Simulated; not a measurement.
# K3AlO2: one candidate of a structure search, part 3 of 3

Aim: relax a trial structure of K3AlO2 and see where it ends.

DFT PBE, scalar-relativistic, plane waves, PAW. Earlier steps stand in the parts before.

### 5 Relaxation repeated from the relaxed cell

Contents of input.yaml:

```yaml
crystal:
  lattice:
    - [6.9636716912, 0.0, 0.0]
    - [-3.4818358456, 6.0307165882, 0.0]
    - [0.0, 0.0, 3.5460238926]
  atoms:
    - { symbol: K, position: [0.5, 0.0, 0.5] }
    - { symbol: K, position: [0.0, 0.5, 0.5] }
    - { symbol: K, position: [0.5, 0.5, 0.5] }
    - { symbol: Al, position: [0.0, 0.0, 0.0] }
    - { symbol: O, position: [0.6666666667, 0.3333333333, 0.0], spin: 0.39 }
    - { symbol: O, position: [0.3333333333, 0.6666666667, 0.0], spin: 0.39 }
basis:
  ecutwfc: 420
kpoints:
  mp_grid: { grid: [6, 6, 10] }
hamiltonian:
  xc: pbe
scf:
  occupations: { method: gaussian, width: 0.1 }
output:
  forces: true
  stress: true
  eigenvalues: true
  populations: true
  write_density: true
  write_potential: true
  elf: true
  volumetric_format: npy
magnetization:
  spin_polarized: true
relax:
  adjacent_minimum: "off"
  f_tol: 0.01
  max_steps: 80
  cell: { stress_tol: 0.05 }
```

On the command line:

```
$ dft run input.yaml --threads 1 --pin off --max-ram 2560MiB --backend cpu --events-out ev --progress --plain --runs-dir out
```

The program printed:

```text
Warning: RAYON_NUM_THREADS=1 ignored (pool sized by the plan → 1); use --threads N
Engine: dft, x86_64-unknown-linux-gnu
Pseudopotentials: kind: paw
Pseudopotential: K, paw, valence charge 9, recommended cutoff 420 eV (normal), K.paw
Pseudopotential: Al, paw, valence charge 3, recommended cutoff 420 eV (normal), Al.paw
Pseudopotential: O, paw, valence charge 6, recommended cutoff 420 eV (normal), O.paw
Functional definition: PBE
  parameter kappa = 0.804
  parameter beta = 0.06672455060314922
  exchange = pbe_x(kappa = kappa, mu = beta*pi^2/3)
  correlation = pbe_c(beta = beta)
Crystal: 6 atoms, lattice volume = 148.919 Å³
Basis set: ecut = 420 eV, 2873 PW (Γ), exchange–correlation on 96×96×48 points (8 copies of the dense FFT grid, shifted against one another)
Bands: 28, of which v1, the nominal top of the filled ones, is band 21 counted from 1 (20 counted from 0)
Symmetry: 24 space group operations
Space group: P6/mmm (ITA 191), of the structure as read, at distance tolerance 5.3e-5 Å
Magnetic group: BNS 191.233 (UNI 1463), of the structure as read, at distance tolerance 5.3e-5 Å
k-points: 42 of 360
Non-local potential: K, projectors of the file, l = 0: 3, l = 1: 2, l = 2: 2
Non-local potential: Al, projectors of the file, l = 0: 2, l = 1: 2, l = 2: 1
Non-local potential: O, projectors of the file, l = 0: 2, l = 1: 2, l = 2: 1
PAW form: soft (Blöchl's): semilocal exchange-correlation on the pseudo side does not see the compensation charge
PAW one-centre angular grid: K, 110 points (default); XC on 64 Gauss nodes
PAW one-centre angular grid: Al, 110 points (default); XC on 64 Gauss nodes
PAW one-centre angular grid: O, 110 points (default); XC on 64 Gauss nodes
Initial density: superposition of atomic densities (chi_scale 0.1, normalization cell, long waves kept (reshape's long-wave potential 0.07 eV rms))
Starting moments: Σ|m| = 0.78 μB on 2 of 6 sites
Initial wavefunctions: pseudopotential atomic-orbital guess
Functional: x = pbe(κ = 0.804, μ = 0.2195149727645171), c = pbe(β = 0.06672455060314922)
SCF iter   1: F=—  HF=-6286.119374 eV  |F-HF|=—  |Δ(HF+E_count)|=         —  Δρ=4.42e-2 (↑4.42e-2 ↓3.99e-2)  dr2=1.04e1  dr2_m=1.46e-2  M=0.511 μB ∫|m|=0.798 μB  β_m=0.30  ethr=3.10e-3  ⟨swp⟩=7.8  Hψ=12378  notcnv=0  defer=4
preconditioner: auto → Kerker (q_TF=auto, 2.209 Å⁻¹)  [metal: Δε(μ)=0.015 eV  Ē_g=12.939 eV  σ=0.100 eV  W_gap=0.08  n_scr=32 (ndim 8)  ℏωp=18.3 eV  f_vac=0.000  D(μ)=4.29/eV (n_scr^D=32)]
spin=Collinear: Kerker preconditioning applied to the charge; magnetization (m = ρ↑ − ρ↓) channel mixes plain (no charge-response kernel on spin).
SCF iter   2: F=—  HF=-6284.617632 eV  |F-HF|=—  |Δ(HF+E_count)|=    1.50e0  Δρ=1.85e-2 (↑1.45e-2 ↓1.85e-2)  dr2=5.31e0  dr2_m=9.42e-2  M=0.084 μB ∫|m|=0.372 μB  β_m=0.30  ethr=3.10e-3  ⟨swp⟩=2.6  Hψ=5108  notcnv=0  defer=138
SCF iter   3: F=—  HF=-6284.170042 eV  |F-HF|=—  |Δ(HF+E_count)|=   4.48e-1  Δρ=1.25e-2 (↑1.25e-2 ↓1.13e-2)  dr2=2.99e0  dr2_m=2.66e-2  M=0.200 μB ∫|m|=0.447 μB  β_m=0.30  ethr=3.10e-3  ⟨swp⟩=2.1  Hψ=3349  notcnv=0  defer=155
SCF iter   4: F=—  HF=-6283.413449 eV  |F-HF|=—  |Δ(HF+E_count)|=   7.57e-1  Δρ=1.28e-2 (↑7.20e-3 ↓1.28e-2)  dr2=6.02e-1  dr2_m=3.71e-2  M=0.587 μB ∫|m|=0.843 μB  β_m=1.00  ethr=3.10e-3  ⟨swp⟩=4.1  Hψ=5078  notcnv=0  defer=154
SCF iter   5: F=—  HF=-6283.395465 eV  |F-HF|=—  |Δ(HF+E_count)|=   1.80e-2  Δρ=7.49e-3 (↑5.51e-3 ↓7.49e-3)  dr2=4.03e-1  dr2_m=2.34e-3  M=0.506 μB ∫|m|=0.732 μB  β_m=0.30  ethr=1.43e-3  ⟨swp⟩=2.8  Hψ=4055  notcnv=0  defer=129
SCF iter   6: F=—  HF=-6283.364924 eV  |F-HF|=—  |Δ(HF+E_count)|=   3.05e-2  Δρ=3.23e-3 (↑3.23e-3 ↓2.57e-3)  dr2=5.22e-2  dr2_m=2.64e-3  M=0.593 μB ∫|m|=0.819 μB  β_m=1.00  ethr=9.60e-4  ⟨swp⟩=2.3  Hψ=2703  notcnv=0  defer=131
SCF iter   7: F=—  HF=-6283.364938 eV  |F-HF|=—  |Δ(HF+E_count)|=   1.46e-5  Δρ=1.61e-3 (↑9.57e-4 ↓1.61e-3)  dr2=7.00e-3  dr2_m=1.17e-3  M=0.600 μB ∫|m|=0.866 μB  β_m=1.00  ethr=1.24e-4  ⟨swp⟩=1.6  Hψ=3233  notcnv=0  defer=131
SCF iter   8: F=—  HF=-6283.370269 eV  |F-HF|=—  |Δ(HF+E_count)|=   5.33e-3  Δρ=8.75e-4 (↑4.89e-4 ↓8.75e-4)  dr2=3.88e-3  dr2_m=1.06e-4  M=0.600 μB ∫|m|=0.882 μB  β_m=1.00  ethr=1.67e-5  ⟨swp⟩=2.4  Hψ=3471  notcnv=0  defer=131
SCF iter   9: F=—  HF=-6283.371786 eV  |F-HF|=—  |Δ(HF+E_count)|=   1.52e-3  Δρ=2.06e-4 (↑2.02e-4 ↓2.06e-4)  dr2=2.32e-4  dr2_m=7.64e-6  M=0.600 μB ∫|m|=0.880 μB  β_m=0.30  ethr=9.24e-6  ⟨swp⟩=1.5  Hψ=2431  notcnv=0  defer=131
Mixer restart at iter 9: flushing history
spin-set hold released at iteration 9 (site moments contracting): the magnetisation degrees of freedom join the quasi-Newton model from the next iteration; the mixer history was flushed
SCF iter  10: F=—  HF=-6283.372828 eV  |F-HF|=—  |Δ(HF+E_count)|=   1.04e-3  Δρ=2.02e-4 (↑1.59e-4 ↓2.02e-4)  dr2=1.33e-4  dr2_m=1.44e-5  M=0.600 μB ∫|m|=0.883 μB  β_m=0.65  ethr=5.52e-7  ⟨swp⟩=2.0  Hψ=2513  notcnv=0  defer=131
SCF iter  11: F=—  HF=-6283.373984 eV  |F-HF|=—  |Δ(HF+E_count)|=   1.16e-3  Δρ=1.99e-4 (↑1.99e-4 ↓1.35e-4)  dr2=1.55e-4  dr2_m=8.84e-6  M=0.600 μB ∫|m|=0.887 μB  β_m=0.60  ethr=3.17e-7  ⟨swp⟩=2.0  Hψ=4007  notcnv=0  defer=131
SCF iter  12: F=—  HF=-6283.373971 eV  |F-HF|=—  |Δ(HF+E_count)|=   1.33e-5  Δρ=1.16e-4 (↑3.72e-5 ↓1.16e-4)  dr2=3.14e-5  dr2_m=6.00e-6  M=0.600 μB ∫|m|=0.889 μB  β_m=0.75  ethr=3.17e-7  ⟨swp⟩=2.0  Hψ=2711  notcnv=0  defer=131
SCF iter  13: F=—  HF=-6283.373989 eV  |F-HF|=—  |Δ(HF+E_count)|=   1.82e-5  Δρ=2.45e-5 (↑1.63e-5 ↓2.45e-5)  dr2=3.37e-6  dr2_m=3.33e-7  M=0.600 μB ∫|m|=0.890 μB  β_m=0.87  ethr=7.48e-8  ⟨swp⟩=1.8  Hψ=2494  notcnv=0  defer=131
SCF iter  14: F=—  HF=-6283.373990 eV  |F-HF|=—  |Δ(HF+E_count)|=   6.24e-7  Δρ=9.11e-6 (↑4.72e-6 ↓9.11e-6)  dr2=6.72e-7  dr2_m=1.54e-8  M=0.600 μB ∫|m|=0.890 μB  β_m=0.94  ethr=8.01e-9  ⟨swp⟩=2.0  Hψ=2829  notcnv=0  defer=131
SCF iter  15: F=-6283.373990 eV  HF=-6283.373990 eV  |F-HF|=4.61e-8  |Δ(HF+E_count)|=   3.97e-9  Δρ=2.68e-6 (↑2.22e-6 ↓2.68e-6)  dr2=6.04e-8  dr2_m=6.14e-10  M=0.600 μB ∫|m|=0.891 μB  ethr=2.38e-10  ⟨swp⟩=14.6  Hψ=17300  notcnv=0
SCF 1 converged in 15 iterations: F = -6283.373990 eV  dr2 = 6.04e-8
relax step   1: F+E_penalty+E_count = -6283.37398954 eV  Δ(F+E_penalty+E_count) = +0.000e0 eV  max|allowed force component| = 1.850e-17 eV/Å  Δτ_max = 0.0000 Å  P = +0.004 GPa  Ω = 148.919 Å³  (15 SCF iters, dr2 threshold 1.00e-7 eV, accepted)
Initial density: handed on by an earlier stage of this run
Starting moments: Σ|m| = 0.78 μB on 2 of 6 sites; this step starts from the density that it was given
Initial wavefunctions: pseudopotential atomic-orbital guess (no wavefunctions were taken with the density)
iter 1 solved again at ethr=2.33e-7 eV; its pass at ethr=3.10e-3 eV (dr2=9.80e-5 eV) is discarded
SCF iter   1: F=—  HF=-6283.373990 eV  |F-HF|=—  |Δ(HF+E_count)|=         —  Δρ=2.48e-6 (↑2.00e-6 ↓2.48e-6)  dr2=5.61e-8  dr2_m=5.87e-10  M=0.600 μB ∫|m|=0.891 μB  β_m=0.30  ethr=2.33e-7  ⟨swp⟩=3.0  Hψ=17741  notcnv=0
eigensolver tolerance schedule: the retry pair's looser diagonalisation over-reported the residual by 1747.46 of it (diagonalisation noise at 0.15 of the residual, at the tolerance the schedule requests for it); recorded, not acted on — ethr = c·dr2/N_el stays at c = 1.0e-1
preconditioner: auto → Kerker (q_TF=auto, 2.209 Å⁻¹)  [metal: Δε(μ)=0.006 eV  Ē_g=12.118 eV  σ=0.100 eV  W_gap=0.03  n_scr=32 (ndim 8)  ℏωp=18.3 eV  f_vac=0.000  D(μ)=4.33/eV (n_scr^D=32)]
spin=Collinear: Kerker preconditioning applied to the charge; magnetization (m = ρ↑ − ρ↓) channel mixes plain (no charge-response kernel on spin).
SCF iter   2: F=—  HF=-6283.373990 eV  |F-HF|=—  |Δ(HF+E_count)|=   2.90e-7  Δρ=1.04e-6 (↑8.57e-7 ↓1.04e-6)  dr2=1.23e-8  dr2_m=3.99e-10  M=0.600 μB ∫|m|=0.891 μB  β_m=0.35  ethr=1.33e-10  ⟨swp⟩=2.1  Hψ=4131  notcnv=0
SCF iter   3: F=—  HF=-6283.373990 eV  |F-HF|=—  |Δ(HF+E_count)|=  1.91e-10  Δρ=7.81e-7 (↑6.61e-7 ↓7.81e-7)  dr2=8.41e-9  dr2_m=2.07e-10  M=0.600 μB ∫|m|=0.891 μB  β_m=0.62  ethr=2.93e-11  ⟨swp⟩=1.0  Hψ=2352  notcnv=0
SCF iter   4: F=—  HF=-6283.373990 eV  |F-HF|=—  |Δ(HF+E_count)|=  1.09e-11  Δρ=1.85e-7 (↑1.24e-7 ↓1.85e-7)  dr2=2.85e-10  dr2_m=1.01e-11  M=0.600 μB ∫|m|=0.891 μB  β_m=0.81  ethr=2.00e-11  ⟨swp⟩=2.0  Hψ=2801  notcnv=0
SCF iter   5: F=-6283.373990 eV  HF=-6283.373990 eV  |F-HF|=8.19e-12  |Δ(HF+E_count)|=  1.73e-11  Δρ=6.77e-8 (↑6.00e-8 ↓6.77e-8)  dr2=2.31e-11  dr2_m=3.10e-12  M=0.600 μB ∫|m|=0.891 μB  ethr=1.00e-12  ⟨swp⟩=6.7  Hψ=11101  notcnv=0
SCF 2 converged in 5 iterations: F = -6283.373990 eV  dr2 = 2.31e-11
relax step   2: F+E_penalty+E_count = -6283.37398958 eV  Δ(F+E_penalty+E_count) = -4.209e-8 eV  max|allowed force component| = 1.850e-17 eV/Å  Δτ_max = 0.0000 Å  P = +0.004 GPa  Ω = 148.919 Å³  stress off target by 7.69e-3 GPa  SCF on the basis re-selected at this cell (its energy is not comparable with the rows above)  (5 SCF iters)
basis re-selected at this cell: Δ(F+E_penalty+E_count) = -4.209e-8 eV, ΔP = -0.000 GPa vs the last step (what re-selecting the basis moved, of the pressure what is left beyond the Pulay correction that the steps carried, after the strain that the cell walked since its last selection, with what the two solves' SCF thresholds leave and, on support functions, any second-order correction that the steps lacked; it is no measure of the basis error at this ecutwfc). This SCF's stress stands 7.69e-3 GPa from its target on what of the cell is left free (relax.cell.stress_tol is 5.00e-2 GPa) and its largest allowed force component is 1.85e-17 eV/Å (relax.f_tol is 1.00e-2 eV/Å): within both
SCF converged after 5 iterations
Magnetization: 0.6000 μB (21.3000 up, 20.7000 down)
Absolute magnetization: 0.8913 μB (∫|ρ↑−ρ↓|, with the PAW one-centre terms)
Spin contamination: 0.0227 ħ² per cell (⟨S²⟩ above its minimum at these occupations)
Per-site moments (μB) at R_I (Å): [(0.0006811267908087301, 1.1056717318799152), (0.0006811267908085856, 1.1056717318799152), (0.0006811267908085872, 1.1056717318799156), (-0.050372197125425, 1.4627348556975002), (0.35434484113053843, 1.1056717318799152), (0.3543448411305385, 1.1056717318799152)]
Free energy (F): -6283.373990 eV
Harris-Foulkes:  -6283.373990 eV  (|F-HF|=8.19e-12)
Internal energy: -6283.352325 eV  (E = F + TS)
E sigma→0 (E₀):  -6283.363158 eV
Entropy (-TS):   -0.021664 eV (-3.611 meV/atom)
Fermi energy:    3.403084 eV
--- Per-component energies (eV) ---
  E_band       = -326.238128
  E_kinetic    = 1126.494865
  E_local      = -3039.693146  (includes V_loc(G=0)·N_el)
  E_nonlocal   = 146.744906
  E_hartree    = 1153.712283
  E_xc         = -589.818499
  E_vxc        = -707.669071  (∫ρ·V_xc dr)
  E_paw        = -3127.061831  (= ΣΔE_a)
  E_vpaw       = -159.545138  (= ΣTr[D̂ρ^β])
  E_aug_tail   = 0.004677  (compensation charges beyond the density's cutoff)
  E_ewald      = -1953.735581
  E_smearing   = -0.021664  (= −TS)
  E_closure    = 0.000000  (closes the sum)
  Σ components = -6283.373990   (vs F -6283.373990, Δ=0.00e0)
--- Forces (eV/Å), atoms counted from 1 ---
  atom   1  K      0.00000000     0.00000000     0.00000000
  atom   2  K      0.00000000     0.00000000     0.00000000
  atom   3  K      0.00000000     0.00000000     0.00000000
  atom   4  Al     0.00000000    -0.00000000     0.00000000
  atom   5  O      0.00000000     0.00000000     0.00000000
  atom   6  O      0.00000000    -0.00000000     0.00000000
  max |Σ_I F_I| component: 1.58e-30 eV/Å
--- Stress (GPa, compression-positive) ---
        0.007689       0.000000       0.000000
        0.000000       0.007689       0.000000
        0.000000       0.000000      -0.004532
  P = ⅓ Tr σ = 0.0036 GPa (0.036 kbar)
--- Band table (eV; the first three rows and the last of 84) ---
  k-point 0 ↑: bands = ["-25.3783", "-25.2860", "-25.2860", "-12.2929", "-11.8718", "-9.2327", "-9.2327", "-8.8676", "-8.6182", "-8.5289", "-8.5289", "-8.5001", "-8.4984", "-8.4984", "-1.6581", "2.2132", "2.2132", "2.4507", "2.7410", "2.7410", "2.9237", "4.2972", "4.2972", "7.8159", "8.3521", "8.3521", "8.6287", "9.4270"]
  k-point 1 ↑: bands = ["-25.3732", "-25.2819", "-25.2819", "-12.2564", "-11.9000", "-9.2241", "-9.2241", "-8.8631", "-8.6108", "-8.5605", "-8.5477", "-8.5477", "-8.5222", "-8.5222", "-1.5472", "2.2824", "2.2824", "2.4645", "2.7093", "2.7093", "2.7765", "4.3569", "4.3569", "7.4171", "7.9993", "8.4284", "8.4284", "9.8396"]
  k-point 2 ↑: bands = ["-25.3596", "-25.2709", "-25.2709", "-12.1553", "-11.9737", "-9.2013", "-9.2013", "-8.8513", "-8.7234", "-8.6738", "-8.6738", "-8.5900", "-8.5046", "-8.5046", "-1.2190", "2.4233", "2.4622", "2.4622", "2.5016", "2.6211", "2.6211", "4.5397", "4.5397", "5.7585", "8.4666", "8.6499", "8.6499", "10.4022"]
  k-point 41 ↓: bands = ["-25.2829", "-25.2829", "-25.2420", "-11.5154", "-11.5154", "-9.1067", "-9.0099", "-9.0099", "-8.9852", "-8.8136", "-8.8136", "-8.6939", "-8.6939", "-8.5079", "0.1547", "2.4862", "2.8784", "2.8784", "2.9062", "2.9062", "2.9197", "3.2419", "5.3249", "5.3249", "7.3182", "7.3182", "9.6510", "9.6510"]
--- Relaxed structure (1 steps of the walk, 1 accepted, 1 SCFs on fresh bases) ---
  F+E_penalty+E_count = -6283.37398958 eV   max|allowed force component| = 1.850e-17 eV/Å   (the final SCF, on the basis selected at the relaxed cell)
  cell:  # Å, volume = 148.9186 Å³
    - [6.963671691203611, 0.0, 0.0]
    - [-3.4818358456018057, 6.0307165881968725, 0.0]
    - [0.0, 0.0, 3.5460238926]
  atoms:
    - { symbol: K, position: [0.5, 0.0, 0.49999999999999994] }
    - { symbol: K, position: [0.0, 0.5, 0.49999999999999994] }
    - { symbol: K, position: [0.5, 0.5, 0.49999999999999994] }
    - { symbol: Al, position: [0.0, 0.0, 0.0] }
    - { symbol: O, position: [0.6666666666666667, 0.3333333333333333, 0.0] }
    - { symbol: O, position: [0.3333333333333333, 0.6666666666666667, 0.0] }
--- Löwdin populations: 6 sites ---
  site symbol       q [e]    m [muB]
     0      K      8.2139    -0.0090
     1      K      8.2139    -0.0090
     2      K      8.2139    -0.0090
     3     Al      3.0423    -0.1157
     4      O      6.9996     0.3796
     5      O      6.9996     0.3796
  spilling = 0.007540 (of n_electrons = 42.000000)
```

It took 1.8 min on 1 thread of AMD EPYC (Zen 3), shared host; peak memory 0.6 GiB.

Relaxation path:

```
step  E - E(step 1) (eV/cell)  largest force component (eV/Å)  pressure (GPa)  volume (Å³)
   1                   0.0000                          0.0000            0.00       148.92
   2                   0.0000                          0.0000            0.00       148.92
```

Step 1 is the start. Step 2 repeats the geometry before it on a plane-wave basis chosen anew for that cell, so its energy need not be comparable with the rows above.

|  | before | after | change |
| --- | --- | --- | --- |
| a (Å) | 6.964 | 6.964 | 0.0 % |
| b (Å) | 6.964 | 6.964 | 0.0 % |
| c (Å) | 3.546 | 3.546 | 0.0 % |
| volume (Å³/atom) | 24.82 | 24.82 | 0.0 % |
| shortest distance (Å) | 2.680 | 2.680 | 0.0 % |
| space group (0.01 Å) | P6/mmm | P6/mmm | same |

Forces and stress were held to the start's 24 operations: a distortion of lower symmetry was not tested.

By site:

```
atom  moment in the atom's sphere (μB)  Löwdin electrons
  K1                              0.00              8.21
  K2                              0.00              8.21
  K3                              0.00              8.21
 Al4                             -0.05              3.04
  O5                              0.35              7.00
  O6                              0.35              7.00
```

The Löwdin counts miss 0.32 of the 42 electrons, which the atomic orbitals do not span, so they are no charges.

Density in a lattice plane of the grid's cell (edges 6.96 and 6.96 Å, at 0.000 of the third edge), which holds Al and O.

Ten even steps from '0' (0.02 e/Å³) to '9' (7.00 e/Å³):
```
000000000000000000000000
000000000000000000000000
000000000000000000000000
000000000000000000000000
000000013421000000000000
000000158841000000000000
000001389620000000000000
000001354200000000000000
000000111000000000000000
000000000000000000000000
000000000000000011100000
000000000000000245310000
000000000000002698310000
000000000000014885100000
000000000000012431000000
000000000000000000000000
000000000000000000000000
000000000000000000000000
000000000000000000000000
000000000000000000000000
```
Columns run along the first of these edges and rows up along the second, over one cell in 24 and 20 even steps from the bottom left corner. Atoms in the plane (fractional): Al at (0.00, 0.00), O at (0.67, 0.33), O at (0.33, 0.67).

ELF in the same plane.

Ten even steps from '0' (0.01) to '9' (0.97):
```
657873100000000001478756
688731001111111002578766
886311234455432112578888
652112467887653112467887
210125788888752101245554
000147875688641000112211
000258854787410000011000
000368878874100001122100
000367888631000013444200
000256765200000256765200
000244431000013688876300
000122110000147887886300
000011000001478745885200
011221100014688657874100
245554210125788888752101
678876421135678876421125
888887521123455443211368
666787520011111110013788
665787410000000000137875
985886200000000000268858
```
Columns run along the first of these edges and rows up along the second, over one cell in 24 and 20 even steps from the bottom left corner. Atoms in the plane (fractional): Al at (0.00, 0.00), O at (0.67, 0.33), O at (0.33, 0.67).

Both are smooth fields of the valence electrons: close to the nuclei they are not physical.

Spin density (up less down) in a lattice plane of the grid's cell (edges 6.96 and 6.96 Å, at 0.000 of the third edge), which holds Al and O.

Ten even steps from '0' (-0.01 e/Å³) to '9' (0.34 e/Å³):
```
000000000000000000000000
000000000000000000000000
000000000000000000000000
000000000000000000000000
000000001210000000000000
000000027520000000000000
000000269410000000000000
000000132100000000000000
000000000000000000000000
000000000000000000000000
000000000000000000000000
000000000000000123100000
000000000000001496200000
000000000000002572000000
000000000000001210000000
000000000000000000000000
000000000000000000000000
000000000000000000000000
000000000000000000000000
000000000000000000000000
```
Columns run along the first of these edges and rows up along the second, over one cell in 24 and 20 even steps from the bottom left corner. Atoms in the plane (fractional): Al at (0.00, 0.00), O at (0.67, 0.33), O at (0.33, 0.67).

Outside the cores ELF peaks at 0.97 beside Al, off the lines to its neighbours, 1.0 Å from Al; 0.84 in the shell around O, 0.6 Å from O.

### 6 Summary of results

The summary covers parts 1 to 3. Changes of volume or cell count from the first structure of part 1.

```
                                                              quantity                                                                       value
                                symmetry at the end (tolerance 0.05 Å)                                                space group P6/mmm (No. 191)
                                                     conventional cell  a = 6.964 Å, b = 6.964 Å, c = 3.546 Å, α = 90.00°, β = 90.00°, γ = 120.00°
                                                                volume                                                               24.82 Å³/atom
energy over the elements (uncorrected; H, N, O, F and Cl as molecules)                                                               -0.43 eV/atom
                                                       gap on the mesh                                                                none (metal)
                                                          total moment                                                                0.60 μB/cell
```

What this shows: The space group P6/mmm (No. 191) is kept, and the volume per atom grows by 8.4 % from the first guess. It lies below the elements, which doesn't yet make it stable: competing phases were not computed in this session. No finished test with a distortion of lower symmetry is shown, so the end may be a saddle point. Other magnetic orders were not searched.
